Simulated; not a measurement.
**CH2Br2: interaction energy of a dimer with the counterpoise correction, by script**

The task is the interaction energy of a dimer with the counterpoise correction, for CH2Br2.

All numbers are computed with the Python package of the program. Level of theory: MP2/def2-SVP.

## Step 1: Starting point

Bond lengths: Br1–C2 1.953 Å, C2–Br3 1.911 Å, C2–H4 1.107 Å, C2–H5 1.100 Å. Angles: Br1–C2–Br3 111.9°, Br1–C2–H4 110.4°, Br1–C2–H5 109.7°, Br3–C2–H4 104.5°, Br3–C2–H5 106.7°, H4–C2–H5 113.6°.

No structure file is read: the coordinates are typed or built in the script.

## Step 2: The code

run_dimer.py

```python
"""Interaction energy of two CH2Br2 molecules, with the counterpoise correction."""

import dft as az

BASIS = "def2-SVP"
LEVEL = "mp2"

FIRST = [
    ("Br", (-0.5674, -0.9089, 1.5251)),
    ("C", (-0.1254, 0.1272, -0.0706)),
    ("Br", (1.5915, -0.3366, -0.7696)),
    ("H", (-0.041, 1.2025, 0.1793)),
    ("H", (-0.8578, -0.0844, -0.8641)),
]
SECOND = [
    ("Br", (7.5024, -1.3718, 1.1989)),
    ("C", (6.9919, 0.0144, -0.079)),
    ("Br", (5.1296, 0.4298, 0.0248)),
    ("H", (7.1377, -0.345, -1.116)),
    ("H", (7.5364, 0.9438, 0.1457)),
]

def energy(atoms, ghosts=()):
    molecule = az.Crystal.molecule()
    for symbol, xyz in atoms:
        molecule = molecule.atom(symbol, xyz)
    calc = (
        molecule.calculation()
        .basis(gaussian=BASIS)
        .correlation(LEVEL)  # correlation on top of the mean field
    )
    deck = calc.input()
    if ghosts:
        deck = deck.set(az.key.basis.gaussian.ghost_atoms, [{"symbol": s, "position_ang": list(xyz)} for s, xyz in ghosts])
    return az.Session.from_dict(deck).plan().execute().report["free_energy_ev"]

# monomers in their own basis and in the basis of the dimer
both = energy(FIRST + SECOND)
alone = energy(FIRST) + energy(SECOND)
ghosted = energy(FIRST, SECOND) + energy(SECOND, FIRST)
print(f"dimer {both:.6f} eV")
print(f"interaction, uncorrected   {23.060548 * (both - alone):8.3f} kcal/mol")
print(f"interaction, counterpoise  {23.060548 * (both - ghosted):8.3f} kcal/mol")
print(f"basis-set superposition    {23.060548 * (alone - ghosted):8.3f} kcal/mol")
```

## Step 3: The input behind the calls

The package turns the script's settings into the engine's input (first run):

```yaml
crystal:
  periodic: [false, false, false]
  atoms:
    - { symbol: Br, position_ang: [-0.5674, -0.9089, 1.5251] }
    - { symbol: C, position_ang: [-0.1254, 0.1272, -0.0706] }
    - { symbol: Br, position_ang: [1.5915, -0.3366, -0.7696] }
    - { symbol: H, position_ang: [-0.041, 1.2025, 0.1793] }
    - { symbol: H, position_ang: [-0.8578, -0.0844, -0.8641] }
    - { symbol: Br, position_ang: [7.5024, -1.3718, 1.1989] }
    - { symbol: C, position_ang: [6.9919, 0.0144, -0.079] }
    - { symbol: Br, position_ang: [5.1296, 0.4298, 0.0248] }
    - { symbol: H, position_ang: [7.1377, -0.345, -1.116] }
    - { symbol: H, position_ang: [7.5364, 0.9438, 0.1457] }
basis:
  gaussian:
    orbitals: def2-SVP
correlation:
  method: mp2
```

## Step 4: Launch

The run is started by

```sh
$ python run_dimer.py
```

The log of the run:

```text
dimer -282116.536268 eV
interaction, uncorrected     -0.855 kcal/mol
interaction, counterpoise    -0.259 kcal/mol
basis-set superposition       0.596 kcal/mol
```

It took 27 s on 1 thread of Arm Neoverse V2, shared host; peak memory 0.63 GiB.

## Step 5: What changed from run to run

The engine's inputs for some of the other runs:

Run 3, against run 1:

```diff
@@ -4,5 +3,0 @@
-    - { symbol: Br, position_ang: [-0.5674, -0.9089, 1.5251] }
-    - { symbol: C, position_ang: [-0.1254, 0.1272, -0.0706] }
-    - { symbol: Br, position_ang: [1.5915, -0.3366, -0.7696] }
-    - { symbol: H, position_ang: [-0.041, 1.2025, 0.1793] }
-    - { symbol: H, position_ang: [-0.8578, -0.0844, -0.8641] }
```

Run 4, against run 1:

```diff
@@ -9,5 +8,0 @@
-    - { symbol: Br, position_ang: [7.5024, -1.3718, 1.1989] }
-    - { symbol: C, position_ang: [6.9919, 0.0144, -0.079] }
-    - { symbol: Br, position_ang: [5.1296, 0.4298, 0.0248] }
-    - { symbol: H, position_ang: [7.1377, -0.345, -1.116] }
-    - { symbol: H, position_ang: [7.5364, 0.9438, 0.1457] }
@@ -16,0 +12,6 @@
+    ghost_atoms:
+      - { symbol: Br, position_ang: [7.5024, -1.3718, 1.1989] }
+      - { symbol: C, position_ang: [6.9919, 0.0144, -0.079] }
+      - { symbol: Br, position_ang: [5.1296, 0.4298, 0.0248] }
+      - { symbol: H, position_ang: [7.1377, -0.345, -1.116] }
+      - { symbol: H, position_ang: [7.5364, 0.9438, 0.1457] }
```

Run 5, against run 1:

```diff
@@ -4,5 +3,0 @@
-    - { symbol: Br, position_ang: [-0.5674, -0.9089, 1.5251] }
-    - { symbol: C, position_ang: [-0.1254, 0.1272, -0.0706] }
-    - { symbol: Br, position_ang: [1.5915, -0.3366, -0.7696] }
-    - { symbol: H, position_ang: [-0.041, 1.2025, 0.1793] }
-    - { symbol: H, position_ang: [-0.8578, -0.0844, -0.8641] }
@@ -16,0 +12,6 @@
+    ghost_atoms:
+      - { symbol: Br, position_ang: [-0.5674, -0.9089, 1.5251] }
+      - { symbol: C, position_ang: [-0.1254, 0.1272, -0.0706] }
+      - { symbol: Br, position_ang: [1.5915, -0.3366, -0.7696] }
+      - { symbol: H, position_ang: [-0.041, 1.2025, 0.1793] }
+      - { symbol: H, position_ang: [-0.8578, -0.0844, -0.8641] }
```

Lines on the test bed's own set-up are left out of the output.

## Step 6: Run by run

From the records of these 5 runs:

```csv
run,system,ghost atoms,energy (eV),iterations in all,CPU time (s)
1,C2H4Br4,not set,-282116.5363,14,14
2,CH2Br2,not set,-141058.2496,12,1.4
3,CH2Br2,not set,-141058.2496,12,1.4
4,CH2Br2,a list of 5,-141058.2639,12,5
5,CH2Br2,a list of 5,-141058.2611,12,5
```

Totals carry meaning only in balanced differences at one level of theory.

## Step 7: Summary of results

```
                        quantity            value
 interaction energy, uncorrected  -0.855 kcal/mol
interaction energy, counterpoise  -0.259 kcal/mol
                   runs compared                5
```

**Reading.** The counterpoise correction takes away 70 % of the apparent binding. Uncorrected it is -0.855 kcal/mol, with the counterpoise correction -0.259 kcal/mol; the difference, 0.60 kcal/mol, is the superposition error. The dimer is a generated trial pose of unrelaxed monomers, not a minimum, so the figure is no binding energy, and the basis set is small.
